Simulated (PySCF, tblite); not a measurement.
**C4H7BN2O2: geometry, infrared bands and NMR shifts**

What infrared bands and NMR shifts should C4H7BN2O2 (`[H]/N=C\[C@@H](C)OB(O)C#N`) show?

The runs use tblite 0.8.0 and PySCF 2.14.0, with density-fitted response routines of our own; the level of theory stands in each step. All values are computed, except where a source is named. Atoms are numbered from 0 throughout.

### Step 1. The starting structure

16 atoms, charge 0, multiplicity 1; geometry from: force field or distance geometry start.

Bonds of the start (Å): C0–C1 1.51, C1–C2 1.50, C2–N3 1.29, C1–O4 1.39, O4–B5 1.44, B5–O6 1.46, B5–C7 1.56, C7–N8 1.16, C0–H9 1.13, C0–H10 1.09, C0–H11 1.13, C1–H12 1.10, C2–H13 1.09, N3–H14 1.03, O6–H15 0.97.

### Step 2. Relaxing the molecule with GFN2-xTB

Job settings and geometry (Å):

```
{"job": {"kind": "relax", "xc": "GFN2-xTB", "basis": "xTB"}, "charge": 0, "multiplicity": 1}
C     -1.345800     0.669200    -1.143200
C     -0.569100    -0.275500    -0.254300
C     -1.580900    -0.843800     0.700300
N     -1.643500    -0.326100     1.885200
O      0.338700     0.391300     0.560000
B      1.692200    -0.081300     0.485600
O      1.957400    -1.280000    -0.308900
C      2.820400     0.991800     0.461400
N      3.655200     1.791800     0.453900
H     -2.301500     0.134400    -1.400800
H     -0.836600     0.921500    -2.069600
H     -1.682700     1.584000    -0.570900
H     -0.134200    -1.105400    -0.829100
H     -2.264700    -1.639000     0.400700
H     -1.005600     0.432300     2.182200
H      2.893300    -1.356200    -0.564000
```

Started as:

```sh
> OMP_NUM_THREADS=1 python probes_run.py task.json out
```

This one command runs all jobs of the session in turn.

Log:

```text
step      E/eV     max force
  0    -742.94572    3.906
  1    -743.40021    3.642
  2    -743.53889    4.827
  3    -743.72644    2.446
  4    -743.82686    0.933
  5    -743.87266    0.556
  6    -743.90891    0.567
  7    -743.92668    0.418
  8    -743.95523    0.377
  9    -743.97635    0.422
 10    -743.99819    0.523
 11    -744.01522    0.445
 12    -744.02937    0.264
 13    -744.03972    0.271
 14    -744.04893    0.273
 15    -744.05564    0.203
 16    -744.05931    0.117
 17    -744.06143    0.110
 18    -744.06315    0.123
 19    -744.06502    0.124
 20    -744.06688    0.121
 21    -744.06857    0.123
 22    -744.07028    0.128
 23    -744.07205    0.184
 24    -744.07401    0.133
 25    -744.07597    0.120
 26    -744.07819    0.127
 27    -744.08135    0.191
 28    -744.08633    0.223
 29    -744.09172    0.171
 30    -744.09611    0.180
 31    -744.09937    0.182
 32    -744.10256    0.191
 33    -744.10617    0.189
 34    -744.10907    0.176
 35    -744.11076    0.133
 36    -744.11241    0.266
 37    -744.11427    0.113
 38    -744.11824    0.239
 39    -744.11936    0.256
 40    -744.12093    0.177
 41    -744.12188    0.094
 42    -744.12286    0.081
 43    -744.12348    0.082
 44    -744.12392    0.050
 45    -744.12423    0.063
 46    -744.12447    0.043
 47    -744.12463    0.026
 48    -744.12475    0.038
 49    -744.12485    0.024
 50    -744.12494    0.023
 51    -744.12504    0.028
 52    -744.12517    0.027
 53    -744.12532    0.033
 54    -744.12549    0.039
 55    -744.12572    0.041
 56    -744.12603    0.051
 57    -744.12638    0.046
 58    -744.12665    0.033
 59    -744.12676    0.020
 60    -744.12681    0.019
 61    -744.12685    0.018
 62    -744.12690    0.020
 63    -744.12696    0.018
 64    -744.12700    0.016
 65    -744.12704    0.016
 66    -744.12709    0.018
 67    -744.12715    0.021
 68    -744.12723    0.035
 69    -744.12734    0.050
 70    -744.12746    0.059
 71    -744.12758    0.054
 72    -744.12767    0.035
 73    -744.12773    0.017
 74    -744.12776    0.013
 75    -744.12778    0.017
 76    -744.12780    0.020
 77    -744.12783    0.019
 78    -744.12787    0.024
 79    -744.12791    0.020
 80    -744.12793    0.013
 81    -744.12796    0.014
 82    -744.12799    0.019
 83    -744.12803    0.029
 84    -744.12808    0.026
 85    -744.12812    0.019
 86    -744.12815    0.016
 87    -744.12818    0.015
 88    -744.12822    0.027
 89    -744.12826    0.023
 90    -744.12830    0.019
 91    -744.12833    0.013
 92    -744.12834    0.009
```

Along the way: (not every step is listed)

```tsv
step	energy from step 0 (eV)	largest force (eV/Å)
0	0.0000	3.9063
1	-0.4545	3.6417
2	-0.5932	4.8266
3	-0.7807	2.4456
4	-0.8811	0.9335
5	-0.9269	0.5556
6	-0.9632	0.5672
7	-0.9810	0.4183
8	-1.0095	0.3768
15	-1.1099	0.2028
22	-1.1246	0.1283
29	-1.1460	0.1708
36	-1.1667	0.2662
43	-1.1778	0.0821
50	-1.1792	0.0226
57	-1.1807	0.0460
64	-1.1813	0.0156
71	-1.1819	0.0544
78	-1.1821	0.0241
85	-1.1824	0.0187
87	-1.1825	0.0146
88	-1.1825	0.0266
89	-1.1825	0.0233
90	-1.1826	0.0194
91	-1.1826	0.0127
92	-1.1826	0.0086
```

Close pairs (by a distance rule), those that changed most:

```tsv
bond	before (Å)	after (Å)	change (Å)
B5–O6	1.462	1.358	-0.105
O4–B5	1.436	1.338	-0.097
C2–N3	1.295	1.249	-0.045
C0–H11	1.130	1.087	-0.043
C0–H9	1.125	1.086	-0.039
C1–O4	1.390	1.418	+0.028
O6–H15	0.973	0.955	-0.018
C0–C1	1.512	1.529	+0.017
```

The final coordinates are the input of the step that follows.

### Step 3. Vibrational analysis with GFN2-xTB

Job settings and geometry (Å):

```
{"job": {"kind": "ir", "xc": "GFN2-xTB", "basis": "xTB"}, "charge": 0, "multiplicity": 1}
C     -1.515029     0.591423    -1.281773
C     -0.683092    -0.261366    -0.323120
C     -1.525636    -0.683086     0.863701
N     -1.347027    -0.402726     2.067795
O      0.428768     0.493648     0.128717
B      1.691195     0.050074     0.099690
O      2.016056    -1.166204    -0.408208
C      2.771731     1.007142     0.673157
N      3.609532     1.669815     1.088864
H     -2.385425     0.033521    -1.615704
H     -0.917625     0.872261    -2.145568
H     -1.842094     1.495900    -0.774807
H     -0.331978    -1.167393    -0.836057
H     -2.385470    -1.296639     0.610637
H     -0.530734     0.184674     2.245554
H      2.939229    -1.412098    -0.404290
```

Log:

```text
mode    cm-1     km/mol
  1     -14.6      1.69
  2      61.9      1.57
  3      93.3      1.01
  4      96.5      2.56
  5     174.3      6.33
  6     186.8      2.72
  7     222.7      5.62
  8     270.6     17.32
  9     333.8     14.05
 10     396.5     16.10
 11     430.0      2.21
 12     497.5      3.74
 13     529.8     70.72
 14     580.6    104.56
 15     623.1     11.34
 16     732.6      5.82
 17     766.9     39.16
 18     844.9     15.30
 19     921.1     88.94
 20     969.2     74.81
 21    1038.7      4.93
 22    1087.5     41.91
 23    1090.8     15.47
 24    1123.8     15.94
 25    1178.2     57.78
 26    1196.5    328.57
 27    1252.4      2.84
 28    1294.3     57.35
 29    1320.6    467.23
 30    1336.2     66.16
 31    1394.1      3.34
 32    1472.0      5.01
 33    1487.8      4.41
 34    1751.7    162.02
 35    2371.3     20.83
 36    2888.2     24.60
 37    3007.9     42.48
 38    3040.7     22.54
 39    3047.9     11.38
 40    3049.5     26.46
 41    3299.0      8.41
 42    3655.1     34.99
```

The strongest bands and the atoms that carry them (share of the mass-weighted mode):

```tsv
cm⁻¹	km/mol	atoms
530	70.7	H15 81 %
581	104.6	B5 57 %, C7 21 %
921	88.9	H15 31 %, H9 16 %, C1 10 %
969	74.8	H15 42 %, O4 16 %, H9 15 %
1196	328.6	B5 61 %, O6 19 %
1321	467.2	B5 51 %, O4 23 %
1336	66.2	H13 44 %, H14 23 %, C2 10 %
1752	162.0	C2 57 %, N3 40 %
```

### Step 4. Shielding tensors: PBE0/pcSseg-1

Same as in step 3 but for these lines:

```diff
@@ -1,2 +1,2 @@
-{"job": {"kind": "ir", "xc": "GFN2-xTB", "basis": "xTB"}, "charge": 0, "multiplicity": 1}
+{"job": {"kind": "nmr", "xc": "PBE0", "basis": "pcSseg-1"}, "charge": 0, "multiplicity": 1}
 C     -1.515029     0.591423    -1.281773
```

Level: GIAO PBE0/pcSseg-1 NMR shielding, non-relativistic, gas phase.

Log:

```text
coarse grid: 14072 points
cycle   1  E = -440.7404409555  dE =  1.306e+00  |g| = 8.964e-01  |ddm| = 3.550e+00
cycle   2  E = -440.5099247962  dE =  2.305e-01  |g| = 1.420e+00  |ddm| = 1.445e+00
cycle   3  E = -440.8836956416  dE = -3.738e-01  |g| = 2.291e-01  |ddm| = 9.304e-01
cycle   4  E = -440.8929412726  dE = -9.246e-03  |g| = 1.034e-01  |ddm| = 1.728e-01
cycle   5  E = -440.8950536987  dE = -2.112e-03  |g| = 2.673e-02  |ddm| = 6.536e-02
cycle   6  E = -440.8951923995  dE = -1.387e-04  |g| = 1.024e-02  |ddm| = 2.419e-02
cycle   7  E = -440.8952134403  dE = -2.104e-05  |g| = 2.617e-03  |ddm| = 8.086e-03
cycle   8  E = -440.8952148247  dE = -1.384e-06  |g| = 5.095e-04  |ddm| = 2.171e-03
final grid: 138048 points
cycle   9  E = -440.9649173583  dE = -3.887e-05  |g| = 1.149e-02  |ddm| = 2.669e-02
cycle  10  E = -440.9648945270  dE =  2.283e-05  |g| = 1.629e-02  |ddm| = 1.687e-02
cycle  11  E = -440.9649419981  dE = -4.747e-05  |g| = 1.936e-03  |ddm| = 9.937e-03
cycle  12  E = -440.9649427656  dE = -7.674e-07  |g| = 6.399e-04  |ddm| = 1.511e-03
cycle  13  E = -440.9649428406  dE = -7.501e-08  |g| = 2.076e-04  |ddm| = 4.183e-04
cycle  14  E = -440.9649428486  dE = -8.010e-09  |g| = 7.456e-05  |ddm| = 1.621e-04
cycle  15  E = -440.9649428496  dE = -1.065e-09  |g| = 2.162e-05  |ddm| = 5.630e-05
cycle  16  E = -440.9649428497  dE = -8.811e-11  |g| = 4.953e-06  |ddm| = 1.715e-05
converged SCF energy = -440.9649428497

GIAO shielding tensors (ppm)
atom      isotropic    diamagn.    paramagn.     s11        s22        s33       span
  0 C      165.820     247.378     -81.557    150.594    161.762    185.104     34.510
  1 C      111.167     245.566    -134.399     81.987    106.213    145.301     63.314
  2 C       12.534     253.544    -241.010   -107.228     30.088    114.741    221.970
  3 N      -78.020     325.246    -403.266   -418.430    -96.741    281.112    699.542
  4 O      187.910     398.171    -210.262     54.007    210.222    299.500    245.493
  5 B       85.736     196.542    -110.806     60.700     95.659    100.850     40.149
  6 O      201.517     388.240    -186.723     61.121    255.385    288.043    226.922
  7 C       62.594     261.728    -199.134    -54.664    -47.036    289.481    344.145
  8 N      -77.425     338.230    -415.655   -283.025   -244.580    295.331    578.356
  9 H       30.318      29.104       1.214     26.404     27.660     36.892     10.488
 10 H       30.295      29.728       0.567     26.246     28.673     35.965      9.718
 11 H       30.376      29.732       0.644     26.745     28.869     35.515      8.770
 12 H       26.597      32.046      -5.449     21.702     28.553     29.535      7.833
 13 H       23.897      29.101      -5.203     21.995     22.289     27.408      5.413
 14 H       20.240      35.815     -15.575      9.716     22.659     28.344     18.628
 15 H       26.772      29.112      -2.339     21.551     22.990     35.776     14.224
```

Run time: 55 s. Hardware: 1 thread of Arm Neoverse N1, shared host; peak memory 0.88 GiB.

Shifts follow as δ = σ(reference) − σ, with reference shieldings (ppm) from runs at the same level and on the same kind of geometry: 1H TMS 31.72, 13C TMS 186.9, 15N NH3 267.7, 17O H2O 336.1, 11B BF3·OEt2 100.1. The references are single molecules in the gas phase, so shifts against H2O, NH3, PH3, H3PO4 or CFCl3 are not on the usual liquid scales and can be off by tens of ppm. Atoms listed in one row are averaged.

```tsv
atoms	environment	σ (ppm)	δ (ppm)
C2	carbon bonded to C, N, H	12.5	174.4
C7	carbon bonded to B, N	62.6	124.3
C1	carbon bonded to 2 C, O, H	111.2	75.8
C0	carbon bonded to C, 3 H	165.8	21.1
H14	hydrogen on a nitrogen bonded to C	20.24	11.48
H13	hydrogen on a carbon bonded to C, N	23.90	7.82
H12	hydrogen on a carbon bonded to 2 C, O	26.60	5.12
H15	hydrogen on an oxygen bonded to B	26.77	4.94
H9, H10, H11	hydrogen on a carbon bonded to C	30.33	1.39
N3	nitrogen bonded to C, H	-78.0	345.7
N8	nitrogen bonded to C	-77.4	345.2
O4	oxygen bonded to C, B	187.9	148.2
O6	oxygen bonded to B, H	201.5	134.6
B5	boron bonded to C, 2 O	85.7	14.3
```

Charges from the same density, by scheme (e):

```tsv
atoms	Mulliken	IAO	Hirshfeld	ESP fit
C0	-0.22	-0.42	-0.12	-0.49
C1	0.00	0.05	0.06	0.57
C2	0.05	0.03	0.05	0.18
N3	-0.33	-0.42	-0.23	-0.69
O4	-0.48	-0.38	-0.15	-0.54
B5	0.64	0.47	0.28	0.63
O6	-0.40	-0.53	-0.23	-0.63
C7	-0.12	0.00	0.00	0.12
N8	-0.21	-0.19	-0.19	-0.37
```

Mayer bond orders: C0–C1 1.04, C1–C2 0.95, C2–N3 2.09, C1–O4 0.82, O4–B5 1.21, B5–O6 1.23, B5–C7 0.87, C7–N8 2.93.

### Step 5. Summary of results

```
                                                              quantity                              value
                             strongest single infrared mode (GFN2-xTB)              1321 cm⁻¹, 467 km/mol
                                          zero-point energy (GFN2-xTB)                      73.1 kcal/mol
                                13C shifts against TMS (PBE0/pcSseg-1)       174.4, 124.3, 75.8, 21.1 ppm
1H shifts against TMS (PBE0/pcSseg-1, means over atoms taken as alike)  11.48, 7.82, 5.12, 4.94, 1.39 ppm
                                15N shifts against NH3 (PBE0/pcSseg-1)                   345.7, 345.2 ppm
                                17O shifts against H2O (PBE0/pcSseg-1)                   148.2, 134.6 ppm
                           11B shifts against BF3·OEt2 (PBE0/pcSseg-1)                           14.3 ppm
```

In words: The optimisation took 92 steps and gained 1.183 eV; among the close pairs (by a distance rule), B5–O6 changed most, from 1.462 to 1.358 Å. The lowest mode is slightly imaginary (15i cm⁻¹), a soft motion within the noise of the Hessian, so the minimum is not strictly shown. The strongest single mode, at 1321 cm⁻¹, moves mainly B5. Unscaled tight-binding wavenumbers are off by several per cent, some by more. Its intensities can rank the bands wrongly. At PBE0/pcSseg-1: The widest tensor belongs to N3: span 700 ppm, with a paramagnetic part of -403 ppm.
